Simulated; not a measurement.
# CsHf: candidate structures, part 3 of 4

Which of 2 starting structures gives the lowest energy for CsHf? Each is relaxed alike.

DFT PBE, scalar-relativistic, plane waves, PAW.

### Step 8. Rough relaxation on the coarse mesh (candidate B)


File input.yaml:

```yaml
crystal:
  lattice:
    - [4.1120344949, 0.0, 0.0]
    - [-2.0560172475, 3.5611263338, 0.0]
    - [0.0, 0.0, 4.0106670666]
  atoms:
    - { symbol: Cs, position: [0.0, 0.0, 0.0] }
    - { symbol: Hf, position: [0.6666666667, 0.3333333333, 0.5] }
basis:
  ecutwfc: 420
kpoints:
  mp_grid: { grid: [6, 6, 4] }
hamiltonian:
  xc: pbe
scf:
  occupations: { method: gaussian, width: 0.1 }
  lower_state_search: "off"
output:
  forces: true
  stress: true
  eigenvalues: true
relax:
  adjacent_minimum: "off"
  f_tol: 0.04
  max_steps: 70
  cell: { stress_tol: 0.4 }
```

Started as:

```bash
$ dft run input.yaml --threads 1 --pin off --max-ram 2560MiB --backend cpu --events-out ev --progress --plain --runs-dir out
```

Output:

```text
Warning: RAYON_NUM_THREADS=1 ignored (pool sized by the plan → 1); use --threads N
[... 9 set-up lines as earlier in the session ...]
Crystal: 2 atoms, lattice volume = 58.730 Å³
Basis set: ecut = 420 eV, 1165 PW (Γ), exchange–correlation on 60×60×54 points (8 copies of the dense FFT grid, shifted against one another)
Bands: 22, of which v1, the nominal top of the filled ones, is band 18 counted from 1 (17 counted from 0)
Symmetry: 12 space group operations
Space group: P-6m2 (ITA 187), of the structure as read, at distance tolerance 3.9e-5 Å
k-points: 21 of 144 (time reversal used)
[... 8 set-up lines as earlier in the session ...]
SCF iter   1: F=—  HF=-21387.044638 eV  |F-HF|=—  |Δ(HF+E_count)|=         —  Δρ=1.08e-2  dr2=1.15e-1  ethr=1.77e-3  ⟨swp⟩=5.3  Hψ=1974  notcnv=0
preconditioner: auto → Kerker (q_TF=auto, 2.503 Å⁻¹)  [metal: Δε(μ)=0.041 eV  Ē_g=12.303 eV  σ=0.100 eV  W_gap=0.22  n_scr=20 (ndim 8)  ℏωp=25.2 eV  f_vac=0.000  D(μ)=3.16/eV (n_scr^D=26)]
SCF iter   2: F=—  HF=-21387.030110 eV  |F-HF|=—  |Δ(HF+E_count)|=   1.45e-2  Δρ=7.25e-3  dr2=5.91e-2  ethr=3.29e-4  ⟨swp⟩=1.0  Hψ=630  notcnv=0
SCF iter   3: F=—  HF=-21387.014975 eV  |F-HF|=—  |Δ(HF+E_count)|=   1.51e-2  Δρ=1.60e-3  dr2=2.65e-3  ethr=1.69e-4  ⟨swp⟩=2.0  Hψ=534  notcnv=0  defer=1
SCF iter   4: F=—  HF=-21387.013620 eV  |F-HF|=—  |Δ(HF+E_count)|=   1.36e-3  Δρ=1.19e-3  dr2=7.87e-4  ethr=7.56e-6  ⟨swp⟩=2.0  Hψ=828  notcnv=0  defer=1
SCF iter   5: F=—  HF=-21387.013462 eV  |F-HF|=—  |Δ(HF+E_count)|=   1.57e-4  Δρ=2.66e-4  dr2=4.79e-5  ethr=2.25e-6  ⟨swp⟩=2.1  Hψ=746  notcnv=0  defer=1
SCF iter   6: F=—  HF=-21387.013470 eV  |F-HF|=—  |Δ(HF+E_count)|=   7.55e-6  Δρ=9.03e-5  dr2=3.96e-6  ethr=1.37e-7  ⟨swp⟩=2.0  Hψ=829  notcnv=0  defer=3
SCF iter   7: F=—  HF=-21387.013471 eV  |F-HF|=—  |Δ(HF+E_count)|=   9.09e-7  Δρ=1.31e-5  dr2=9.71e-8  ethr=2.86e-10  ⟨swp⟩=4.7  Hψ=2131  notcnv=0
SCF iter   8: F=-21387.013471 eV  HF=-21387.013471 eV  |F-HF|=1.84e-8  |Δ(HF+E_count)|=   1.47e-7  Δρ=5.91e-6  dr2=1.82e-8  ethr=2.77e-10  ⟨swp⟩=4.0  Hψ=1622  notcnv=0
SCF 1 converged in 8 iterations: F = -21387.013471 eV  dr2 = 1.82e-8
relax step   1: F+E_penalty+E_count = -21387.01347106 eV  Δ(F+E_penalty+E_count) = +0.000e0 eV  max|allowed force component| = 8.095e-17 eV/Å  Δτ_max = 0.0000 Å  P = +6.704 GPa  Ω = 58.730 Å³  (8 SCF iters, dr2 threshold 1.00e-7 eV, accepted)
Crystal: 2 atoms, lattice volume = 63.612 Å³
Basis set: ecut = 420 eV, 1197 PW (Γ), exchange–correlation on 60×60×54 points (8 copies of the dense FFT grid, shifted against one another)
[... 2 set-up lines as earlier in the session ...]
iter 1 solved again at ethr=8.10e-5 eV; its pass at ethr=3.10e-3 eV (dr2=2.83e-2 eV) is discarded
SCF iter   1: F=—  HF=-21387.233417 eV  |F-HF|=—  |Δ(HF+E_count)|=         —  Δρ=4.64e-3  dr2=2.85e-2  ethr=8.10e-5  ⟨swp⟩=2.0  Hψ=2615  notcnv=0
preconditioner: auto → Kerker (q_TF=auto, 2.470 Å⁻¹)  [metal: Δε(μ)=0.095 eV  Ē_g=12.229 eV  σ=0.100 eV  W_gap=0.50  n_scr=20 (ndim 8)  ℏωp=24.2 eV  f_vac=0.000  D(μ)=3.94/eV (n_scr^D=28)]
SCF iter   2: F=—  HF=-21387.226926 eV  |F-HF|=—  |Δ(HF+E_count)|=   6.49e-3  Δρ=2.72e-3  dr2=1.08e-2  ethr=8.10e-5  ⟨swp⟩=1.3  Hψ=471  notcnv=0
SCF iter   3: F=—  HF=-21387.223074 eV  |F-HF|=—  |Δ(HF+E_count)|=   3.85e-3  Δρ=6.51e-4  dr2=3.26e-4  ethr=3.09e-5  ⟨swp⟩=2.0  Hψ=716  notcnv=0
SCF iter   4: F=—  HF=-21387.222920 eV  |F-HF|=—  |Δ(HF+E_count)|=   1.54e-4  Δρ=4.02e-4  dr2=9.91e-5  ethr=9.32e-7  ⟨swp⟩=2.0  Hψ=836  notcnv=0
SCF iter   5: F=—  HF=-21387.222872 eV  |F-HF|=—  |Δ(HF+E_count)|=   4.82e-5  Δρ=1.94e-4  dr2=2.56e-5  ethr=2.83e-7  ⟨swp⟩=2.1  Hψ=687  notcnv=0
SCF iter   6: F=—  HF=-21387.222862 eV  |F-HF|=—  |Δ(HF+E_count)|=   9.29e-6  Δρ=4.86e-5  dr2=1.80e-6  ethr=7.31e-8  ⟨swp⟩=2.0  Hψ=731  notcnv=0
SCF iter   7: F=-21387.222862 eV  HF=-21387.222862 eV  |F-HF|=2.83e-8  |Δ(HF+E_count)|=   7.78e-7  Δρ=9.21e-6  dr2=6.72e-8  ethr=5.71e-10  ⟨swp⟩=4.0  Hψ=2353  notcnv=0
SCF 2 converged in 7 iterations: F = -21387.222862 eV  dr2 = 6.72e-8
relax step   2: F+E_penalty+E_count = -21387.22286167 eV  Δ(F+E_penalty+E_count) = -2.094e-1 eV  max|allowed force component| = 6.939e-17 eV/Å  Δτ_max = 0.0000 Å  P = +3.930 GPa  Ω = 63.612 Å³  energy of the carried Pulay correction = -3.461e-4 eV  (7 SCF iters, dr2 threshold 2.00e-7 eV, accepted)
Crystal: 2 atoms, lattice volume = 67.238 Å³
Basis set: ecut = 420 eV, 1281 PW (Γ), exchange–correlation on 60×60×54 points (8 copies of the dense FFT grid, shifted against one another)
iter 1 solved again at ethr=5.96e-5 eV; its pass at ethr=3.10e-3 eV (dr2=2.09e-2 eV) is discarded
SCF iter   1: F=—  HF=-21387.382416 eV  |F-HF|=—  |Δ(HF+E_count)|=         —  Δρ=4.15e-3  dr2=2.03e-2  ethr=5.96e-5  ⟨swp⟩=2.0  Hψ=2724  notcnv=0
preconditioner: auto → Kerker (q_TF=auto, 2.447 Å⁻¹)  [metal: Δε(μ)=0.088 eV  Ē_g=12.122 eV  σ=0.100 eV  W_gap=0.46  n_scr=20 (ndim 8)  ℏωp=23.5 eV  f_vac=0.000  D(μ)=5.29/eV (n_scr^D=70)]
SCF iter   2: F=—  HF=-21387.378245 eV  |F-HF|=—  |Δ(HF+E_count)|=   4.17e-3  Δρ=2.39e-3  dr2=7.16e-3  ethr=5.79e-5  ⟨swp⟩=1.6  Hψ=481  notcnv=0
SCF iter   3: F=—  HF=-21387.376178 eV  |F-HF|=—  |Δ(HF+E_count)|=   2.07e-3  Δρ=5.12e-4  dr2=2.38e-4  ethr=2.05e-5  ⟨swp⟩=2.0  Hψ=742  notcnv=0
SCF iter   4: F=—  HF=-21387.375962 eV  |F-HF|=—  |Δ(HF+E_count)|=   2.17e-4  Δρ=3.67e-4  dr2=1.07e-4  ethr=6.81e-7  ⟨swp⟩=2.1  Hψ=834  notcnv=0
SCF iter   5: F=—  HF=-21387.375896 eV  |F-HF|=—  |Δ(HF+E_count)|=   6.57e-5  Δρ=9.58e-5  dr2=9.46e-6  ethr=3.04e-7  ⟨swp⟩=2.1  Hψ=671  notcnv=0
SCF iter   6: F=—  HF=-21387.375894 eV  |F-HF|=—  |Δ(HF+E_count)|=   1.50e-6  Δρ=3.02e-5  dr2=6.20e-7  ethr=2.70e-8  ⟨swp⟩=2.0  Hψ=830  notcnv=0
SCF iter   7: F=-21387.375894 eV  HF=-21387.375894 eV  |F-HF|=8.21e-9  |Δ(HF+E_count)|=   8.95e-8  Δρ=6.82e-6  dr2=4.09e-8  ethr=5.71e-10  ⟨swp⟩=6.7  Hψ=2429  notcnv=0
SCF 3 converged in 7 iterations: F = -21387.375894 eV  dr2 = 4.09e-8
relax step   3: F+E_penalty+E_count = -21387.37589426 eV  Δ(F+E_penalty+E_count) = -1.530e-1 eV  max|allowed force component| = 4.973e-17 eV/Å  Δτ_max = 0.0000 Å  P = +2.591 GPa  Ω = 67.238 Å³  energy of the carried Pulay correction = -5.917e-4 eV  (7 SCF iters, dr2 threshold 2.00e-7 eV, accepted)
[... from here on, the SCF cycles and remarks between the steps are left out ...]
relax step   4: F+E_penalty+E_count = -21387.54089676 eV  Δ(F+E_penalty+E_count) = -1.650e-1 eV  max|allowed force component| = 6.939e-18 eV/Å  Δτ_max = 0.0000 Å  P = +1.602 GPa  Ω = 69.366 Å³  energy of the carried Pulay correction = -7.370e-4 eV  (7 SCF iters, dr2 threshold 2.00e-7 eV, accepted)
relax step   5: F+E_penalty+E_count = -21387.72668652 eV  Δ(F+E_penalty+E_count) = -1.858e-1 eV  max|allowed force component| = 2.429e-17 eV/Å  Δτ_max = 0.0000 Å  P = +0.572 GPa  Ω = 70.667 Å³  energy of the carried Pulay correction = -8.309e-4 eV  (7 SCF iters, dr2 threshold 2.00e-7 eV, accepted)
relax step   6: F+E_penalty+E_count = -21387.92223881 eV  Δ(F+E_penalty+E_count) = -1.956e-1 eV  max|allowed force component| = 1.966e-17 eV/Å  Δτ_max = 0.0000 Å  P = -0.580 GPa  Ω = 71.220 Å³  energy of the carried Pulay correction = -8.808e-4 eV  (6 SCF iters, dr2 threshold 2.00e-7 eV, accepted)
relax step   7: F+E_penalty+E_count = -21388.19980358 eV  Δ(F+E_penalty+E_count) = -2.776e-1 eV  max|allowed force component| = 6.939e-18 eV/Å  Δτ_max = 0.0000 Å  P = -1.525 GPa  Ω = 68.941 Å³  energy of the carried Pulay correction = -7.649e-4 eV  (7 SCF iters, dr2 threshold 2.00e-7 eV, accepted)
relax step   8: F+E_penalty+E_count = -21388.51795851 eV  Δ(F+E_penalty+E_count) = -3.182e-1 eV  max|allowed force component| = 1.214e-17 eV/Å  Δτ_max = 0.0000 Å  P = -1.994 GPa  Ω = 65.461 Å³  energy of the carried Pulay correction = -5.695e-4 eV  (7 SCF iters, dr2 threshold 2.00e-7 eV, accepted)
relax step   9: F+E_penalty+E_count = -21388.77575962 eV  Δ(F+E_penalty+E_count) = -2.578e-1 eV  max|allowed force component| = 2.313e-17 eV/Å  Δτ_max = 0.0000 Å  P = -0.879 GPa  Ω = 60.385 Å³  energy of the carried Pulay correction = -2.486e-4 eV  (8 SCF iters, dr2 threshold 2.00e-7 eV, accepted)
relax step  10: F+E_penalty+E_count = -21388.84981892 eV  Δ(F+E_penalty+E_count) = -7.406e-2 eV  max|allowed force component| = 3.238e-17 eV/Å  Δτ_max = 0.0000 Å  P = +2.224 GPa  Ω = 55.385 Å³  energy of the carried Pulay correction = +9.438e-5 eV  (8 SCF iters, dr2 threshold 2.00e-7 eV, accepted)
relax step  11: F+E_penalty+E_count = -21388.81179730 eV  Δ(F+E_penalty+E_count) = +3.802e-2 eV  max|allowed force component| = 3.238e-17 eV/Å  Δτ_max = 0.0000 Å  P = -3.920 GPa  Ω = 61.093 Å³  energy of the carried Pulay correction = -3.325e-4 eV  (7 SCF iters, dr2 threshold 2.00e-7 eV, rejected (line search))
relax step  12: F+E_penalty+E_count = -21388.86642472 eV  Δ(F+E_penalty+E_count) = -1.661e-2 eV  max|allowed force component| = 3.238e-17 eV/Å  Δτ_max = 0.0000 Å  P = +0.180 GPa  Ω = 57.388 Å³  energy of the carried Pulay correction = -5.372e-5 eV  (10 SCF iters, accepted)
relax step  13: F+E_penalty+E_count = -21388.86655670 eV  Δ(F+E_penalty+E_count) = -1.320e-4 eV  max|allowed force component| = 7.864e-17 eV/Å  Δτ_max = 0.0000 Å  P = +0.014 GPa  Ω = 57.515 Å³  energy of the carried Pulay correction = -6.382e-5 eV  (5 SCF iters, dr2 threshold 2.00e-7 eV, accepted)
relax step  14: F+E_penalty+E_count = -21389.09756020 eV  Δ(F+E_penalty+E_count) = -2.310e-1 eV  max|allowed force component| = 8.789e-17 eV/Å  Δτ_max = 0.0000 Å  P = +3.866 GPa  Ω = 57.515 Å³  stress off target by 1.07e1 GPa  SCF on the basis re-selected at this cell (its energy is not comparable with the rows above)  (7 SCF iters)
relax step  15: F+E_penalty+E_count = -21389.18813239 eV  Δ(F+E_penalty+E_count) = -9.057e-2 eV  max|allowed force component| = 8.327e-17 eV/Å  Δτ_max = 0.0000 Å  P = +3.115 GPa  Ω = 58.974 Å³  energy of the carried Pulay correction = -1.089e-4 eV  (7 SCF iters, dr2 threshold 2.00e-7 eV, accepted)
relax step  16: F+E_penalty+E_count = -21389.28435653 eV  Δ(F+E_penalty+E_count) = -9.622e-2 eV  max|allowed force component| = 9.714e-17 eV/Å  Δτ_max = 0.0000 Å  P = +2.286 GPa  Ω = 60.825 Å³  energy of the carried Pulay correction = -2.416e-4 eV  (7 SCF iters, dr2 threshold 2.00e-7 eV, accepted)
relax step  17: F+E_penalty+E_count = -21389.35496349 eV  Δ(F+E_penalty+E_count) = -7.061e-2 eV  max|allowed force component| = 8.095e-17 eV/Å  Δτ_max = 0.0000 Å  P = +1.625 GPa  Ω = 62.658 Å³  energy of the carried Pulay correction = -3.680e-4 eV  (7 SCF iters, dr2 threshold 2.00e-7 eV, accepted)
relax step  18: F+E_penalty+E_count = -21389.40791299 eV  Δ(F+E_penalty+E_count) = -5.295e-2 eV  max|allowed force component| = 6.245e-17 eV/Å  Δτ_max = 0.0000 Å  P = +1.080 GPa  Ω = 64.532 Å³  energy of the carried Pulay correction = -4.924e-4 eV  (7 SCF iters, dr2 threshold 2.00e-7 eV, accepted)
relax step  19: F+E_penalty+E_count = -21389.44106312 eV  Δ(F+E_penalty+E_count) = -3.315e-2 eV  max|allowed force component| = 4.626e-17 eV/Å  Δτ_max = 0.0000 Å  P = +0.543 GPa  Ω = 66.274 Å³  energy of the carried Pulay correction = -6.025e-4 eV  (6 SCF iters, dr2 threshold 2.00e-7 eV, accepted)
relax step  20: F+E_penalty+E_count = -21389.44981131 eV  Δ(F+E_penalty+E_count) = -8.748e-3 eV  max|allowed force component| = 5.320e-17 eV/Å  Δτ_max = 0.0000 Å  P = +0.147 GPa  Ω = 67.414 Å³  energy of the carried Pulay correction = -6.732e-4 eV  (6 SCF iters, dr2 threshold 2.00e-7 eV, accepted)
relax step  21: F+E_penalty+E_count = -21389.45081214 eV  Δ(F+E_penalty+E_count) = -1.001e-3 eV  max|allowed force component| = 6.245e-17 eV/Å  Δτ_max = 0.0000 Å  P = +0.010 GPa  Ω = 67.858 Å³  energy of the carried Pulay correction = -6.993e-4 eV  (5 SCF iters, dr2 threshold 2.00e-7 eV, accepted)
relax step  22: F+E_penalty+E_count = -21389.45858212 eV  Δ(F+E_penalty+E_count) = -7.770e-3 eV  max|allowed force component| = 6.476e-17 eV/Å  Δτ_max = 0.0000 Å  P = +0.215 GPa  Ω = 67.858 Å³  stress off target by 5.31e-1 GPa  SCF on the basis re-selected at this cell (its energy is not comparable with the rows above)  (6 SCF iters)
relax step  23: F+E_penalty+E_count = -21389.45966192 eV  Δ(F+E_penalty+E_count) = -1.080e-3 eV  max|allowed force component| = 5.320e-17 eV/Å  Δτ_max = 0.0000 Å  P = +0.021 GPa  Ω = 68.478 Å³  energy of the carried Pulay correction = -3.876e-5 eV  (6 SCF iters, dr2 threshold 2.00e-7 eV, accepted)
iter 1 solved again at ethr=2.15e-6 eV; its pass at ethr=3.10e-3 eV (dr2=7.51e-4 eV) is discarded
SCF iter   1: F=—  HF=-21389.459684 eV  |F-HF|=—  |Δ(HF+E_count)|=         —  Δρ=7.02e-6  dr2=1.54e-8  ethr=2.15e-6  ⟨swp⟩=2.2  Hψ=2958  notcnv=0
eigensolver tolerance schedule: the retry pair's looser diagonalisation over-reported the residual by 48684.97 of it (diagonalisation noise at an unbounded share of the residual, at the tolerance the schedule requests for it); recorded, not acted on — ethr = c·dr2/N_el stays at c = 1.0e-1
preconditioner: auto → Kerker (q_TF=auto, 2.440 Å⁻¹)  [metal: Δε(μ)=0.041 eV  Ē_g=11.400 eV  σ=0.100 eV  W_gap=0.23  n_scr=22 (ndim 8)  ℏωp=22.4 eV  f_vac=0.000  D(μ)=4.15/eV (n_scr^D=36)]
SCF iter   2: F=—  HF=-21389.459700 eV  |F-HF|=—  |Δ(HF+E_count)|=   1.61e-5  Δρ=6.94e-6  dr2=2.86e-8  ethr=4.41e-11  ⟨swp⟩=3.0  Hψ=1198  notcnv=0
SCF iter   3: F=—  HF=-21389.459700 eV  |F-HF|=—  |Δ(HF+E_count)|=   2.95e-9  Δρ=3.64e-6  dr2=6.23e-9  ethr=4.41e-11  ⟨swp⟩=2.0  Hψ=799  notcnv=0
SCF iter   4: F=-21389.459700 eV  HF=-21389.459700 eV  |F-HF|=5.82e-11  |Δ(HF+E_count)|=  6.00e-10  Δρ=5.14e-7  dr2=2.07e-10  ethr=3.66e-12  ⟨swp⟩=3.3  Hψ=1967  notcnv=0
SCF 24 converged in 4 iterations: F = -21389.459700 eV  dr2 = 2.07e-10
relax step  24: F+E_penalty+E_count = -21389.45970034 eV  Δ(F+E_penalty+E_count) = -3.842e-5 eV  max|allowed force component| = 3.932e-17 eV/Å  Δτ_max = 0.0000 Å  P = +0.021 GPa  Ω = 68.478 Å³  stress off target by 1.11e-1 GPa  SCF on the basis re-selected at this cell (its energy is not comparable with the rows above)  (4 SCF iters)
basis re-selected at this cell: Δ(F+E_penalty+E_count) = -3.842e-5 eV, ΔP = -0.001 GPa vs the last step (what re-selecting the basis moved, of the pressure what is left beyond the Pulay correction that the steps carried, after the strain that the cell walked since its last selection, with what the two solves' SCF thresholds leave and, on support functions, any second-order correction that the steps lacked; it is no measure of the basis error at this ecutwfc). This SCF's stress stands 1.11e-1 GPa from its target on what of the cell is left free (relax.cell.stress_tol is 4.00e-1 GPa) and its largest allowed force component is 3.93e-17 eV/Å (relax.f_tol is 4.00e-2 eV/Å): within both
SCF converged after 4 iterations
Free energy (F): -21389.459700 eV
Harris-Foulkes:  -21389.459700 eV  (|F-HF|=5.82e-11)
Internal energy: -21389.438944 eV  (E = F + TS)
E sigma→0 (E₀):  -21389.449322 eV
Entropy (-TS):   -0.020757 eV (-10.378 meV/atom)
Fermi energy:    11.520963 eV
--- Per-component energies (eV) ---
  E_band       = -197.999929
  E_kinetic    = 563.918471
  E_local      = -7893.660635  (includes V_loc(G=0)·N_el)
  E_nonlocal   = -1214.626035
  E_hartree    = 3666.224249
  E_xc         = -472.839438
  E_vxc        = -390.724955  (∫ρ·V_xc dr)
  E_paw        = -11993.005968  (= ΣΔE_a)
  E_vpaw       = 1404.645428  (= ΣTr[D̂ρ^β])
  E_aug_tail   = -0.000003  (compensation charges beyond the density's cutoff)
  E_ewald      = -4045.449584
  E_smearing   = -0.020757  (= −TS)
  E_closure    = 0.000000  (closes the sum)
  Σ components = -21389.459700   (vs F -21389.459700, Δ=0.00e0)
--- Forces (eV/Å), atoms counted from 1 ---
  atom   1  Cs     0.00000000     0.00000000     0.00000000
  atom   2  Hf    -0.00000000    -0.00000000     0.00000000
  max |Σ_I F_I| component: 6.94e-17 eV/Å
--- Stress (GPa, compression-positive) ---
       -0.024341      -0.000000       0.000000
        0.000000      -0.024341       0.000000
        0.000000       0.000000       0.111008
  P = ⅓ Tr σ = 0.0208 GPa (0.208 kbar)
--- Band table (eV; the first three rows and the last of 21) ---
  k-point 0: bands = ["-51.0632", "-19.7792", "-19.4326", "-19.4326", "-12.4172", "-1.0750", "-1.0472", "-1.0472", "-1.0281", "-1.0281", "-1.0105", "-0.9669", "0.8997", "3.2887", "3.2887", "6.5599", "11.0363", "12.9853", "13.0098", "13.0098", "13.3355", "14.8148"]
  k-point 1: bands = ["-51.0632", "-19.7793", "-19.4326", "-19.4326", "-12.4162", "-1.0750", "-1.0472", "-1.0472", "-1.0281", "-1.0281", "-1.0105", "-0.9669", "0.8519", "3.2886", "3.2886", "6.8299", "10.9146", "12.4942", "13.0042", "13.0042", "13.2913", "14.7696"]
  k-point 2: bands = ["-51.0632", "-19.7794", "-19.4326", "-19.4326", "-12.4151", "-1.0750", "-1.0472", "-1.0472", "-1.0281", "-1.0281", "-1.0105", "-0.9669", "0.8058", "3.2886", "3.2886", "7.1430", "10.6862", "12.1423", "12.9987", "12.9987", "13.2456", "14.7286"]
  k-point 20: bands = ["-51.0460", "-19.7349", "-19.6403", "-19.6401", "-11.3402", "-1.0622", "-1.0596", "-1.0592", "-1.0227", "-1.0227", "-1.0035", "-0.9787", "0.0332", "0.0606", "2.1024", "11.1134", "11.1546", "11.6458", "11.7449", "11.9855", "14.1929", "15.8432"]
--- Relaxed structure (21 steps of the walk, 20 accepted, 3 SCFs on fresh bases) ---
  F+E_penalty+E_count = -21389.45970034 eV   max|allowed force component| = 3.932e-17 eV/Å   (the final SCF, on the basis selected at the relaxed cell)
  cell:  # Å, volume = 68.4785 Å³
    - [3.3849590738284374, 2.3763190396966416e-11, 0.0]
    - [-1.6924795369347982, 2.9314605486941905, 0.0]
    - [0.0, 0.0, 6.901070276206193]
  atoms:
    - { symbol: Cs, position: [-2.7755575615628904e-17, 2.02987942025734e-32, 0.0] }
    - { symbol: Hf, position: [0.6666666666666666, 0.3333333333333333, 0.5] }
```

Wall time 82 s (1 thread of Arm Neoverse V1, shared host); peak memory 0.36 GiB.

Relaxation path:

| step | E - E(step 1) (eV/cell) | largest force component (eV/Å) | pressure (GPa) | volume (Å³) |
| --- | --- | --- | --- | --- |
| 1 | 0.0000 | 0.0000 | 6.70 | 58.73 |
| 2 | -0.2094 | 0.0000 | 3.93 | 63.61 |
| 3 | -0.3624 | 0.0000 | 2.59 | 67.24 |
| 4 | -0.5274 | 0.0000 | 1.60 | 69.37 |
| 5 | -0.7132 | 0.0000 | 0.57 | 70.67 |
| 6 | -0.9088 | 0.0000 | -0.58 | 71.22 |
| 7 | -1.1863 | 0.0000 | -1.53 | 68.94 |
| 8 | -1.5045 | 0.0000 | -1.99 | 65.46 |
| 9 | -1.7623 | 0.0000 | -0.88 | 60.38 |
| 10 | -1.8363 | 0.0000 | 2.22 | 55.39 |
| 11 | -1.7983 | 0.0000 | -3.92 | 61.09 |
| 12 | -1.8530 | 0.0000 | 0.18 | 57.39 |
| 13 | -1.8531 | 0.0000 | 0.01 | 57.51 |
| 14 | -2.0841 | 0.0000 | 3.87 | 57.51 |
| 15 | -2.1747 | 0.0000 | 3.11 | 58.97 |
| 16 | -2.2709 | 0.0000 | 2.29 | 60.83 |
| 17 | -2.3415 | 0.0000 | 1.63 | 62.66 |
| 18 | -2.3944 | 0.0000 | 1.08 | 64.53 |
| 19 | -2.4276 | 0.0000 | 0.54 | 66.27 |
| 20 | -2.4363 | 0.0000 | 0.15 | 67.41 |
| 21 | -2.4373 | 0.0000 | 0.01 | 67.86 |
| 22 | -2.4451 | 0.0000 | 0.22 | 67.86 |
| 23 | -2.4462 | 0.0000 | 0.02 | 68.48 |
| 24 | -2.4462 | 0.0000 | 0.02 | 68.48 |

Step 1 is the start. Steps 14, 22, 24 each repeat the geometry before them on a plane-wave basis chosen anew, so the energy can jump there without any move. Step 11 was tried and not accepted.

|  | before | after | change |
| --- | --- | --- | --- |
| a (Å) | 4.112 | 3.385 | -17.7 % |
| b (Å) | 4.112 | 3.385 | -17.7 % |
| c (Å) | 4.011 | 6.901 | +72.1 % |
| volume (Å³/atom) | 29.37 | 34.24 | +16.6 % |
| shortest distance (Å) | 3.108 | 3.385 | +8.9 % |
| space group (0.01 Å) | P-6m2 | P-6m2 | same |

Forces and stress were held to the start's 12 operations: a distortion of lower symmetry was not tested.

### Step 9. Relaxing cell and atoms (candidate B)

File input.yaml:

```yaml
crystal:
  lattice:
    - [3.3849590738, 0.0, 0.0]
    - [-1.6924795369, 2.9314605487, 0.0]
    - [0.0, 0.0, 6.9010702762]
  atoms:
    - { symbol: Cs, position: [0.0, 0.0, 0.0] }
    - { symbol: Hf, position: [0.6666666667, 0.3333333333, 0.5] }
basis:
  ecutwfc: 420
kpoints:
  mp_grid: { grid: [18, 18, 8] }
hamiltonian:
  xc: pbe
scf:
  occupations: { method: gaussian, width: 0.1 }
output:
  forces: true
  stress: true
  eigenvalues: true
relax:
  adjacent_minimum: "off"
  f_tol: 0.01
  max_steps: 80
  cell: { stress_tol: 0.05 }
```

Started as:

```bash
$ dft run input.yaml --threads 1 --pin off --max-ram 2560MiB --backend cpu --events-out ev --progress --plain --runs-dir out
```

Output (excerpt; [...] marks lines left out):

```text
Warning: RAYON_NUM_THREADS=1 ignored (pool sized by the plan → 1); use --threads N
[...]
[... 4 set-up lines as earlier in the session ...]
[...]
Crystal: 2 atoms, lattice volume = 68.478 Å³
[...]
  cell:  # Å, volume = 68.5329 Å³
    - [3.3707994294277515, -1.5720363214468533e-18, -3.452508059344246e-33]
    - [-1.6853997147138757, 2.9191979369465235, -2.735685809678263e-33]
    - [-7.038785470413007e-33, -1.0504033702000953e-32, 6.964707554147441]
  atoms:
    - { symbol: Cs, position: [-2.775557561562891e-17, 4.02951707156721e-33, -2.3738919364399497e-66] }
    - { symbol: Hf, position: [0.6666666666666666, 0.3333333333333333, 0.5] }
```

It took 1.9 min on 1 thread of Arm Neoverse V1, shared host; peak memory 0.57 GiB.

Step by step:

```csv
step,E - E(step 1) (eV/cell),largest force component (eV/Å),pressure (GPa),volume (Å³)
1,0.0000,0.0000,-0.12,68.48
2,-0.0016,0.0000,0.06,68.33
3,-0.0017,0.0000,0.01,68.53
4,-0.0017,0.0000,0.01,68.53
```

Step 1 is the start. Step 4 repeats the geometry before it on a plane-wave basis chosen anew for that cell, so its energy need not be comparable with the rows above.

|  | before | after | change |
| --- | --- | --- | --- |
| a (Å) | 3.385 | 3.371 | -0.4 % |
| b (Å) | 3.385 | 3.371 | -0.4 % |
| c (Å) | 6.901 | 6.965 | +0.9 % |
| volume (Å³/atom) | 34.24 | 34.27 | +0.1 % |
| shortest distance (Å) | 3.385 | 3.371 | -0.4 % |
| space group (0.01 Å) | P-6m2 | P-6m2 | same |

Forces and stress were held to the start's 12 operations: a distortion of lower symmetry was not tested.

(Continued in part 4 of 4.)
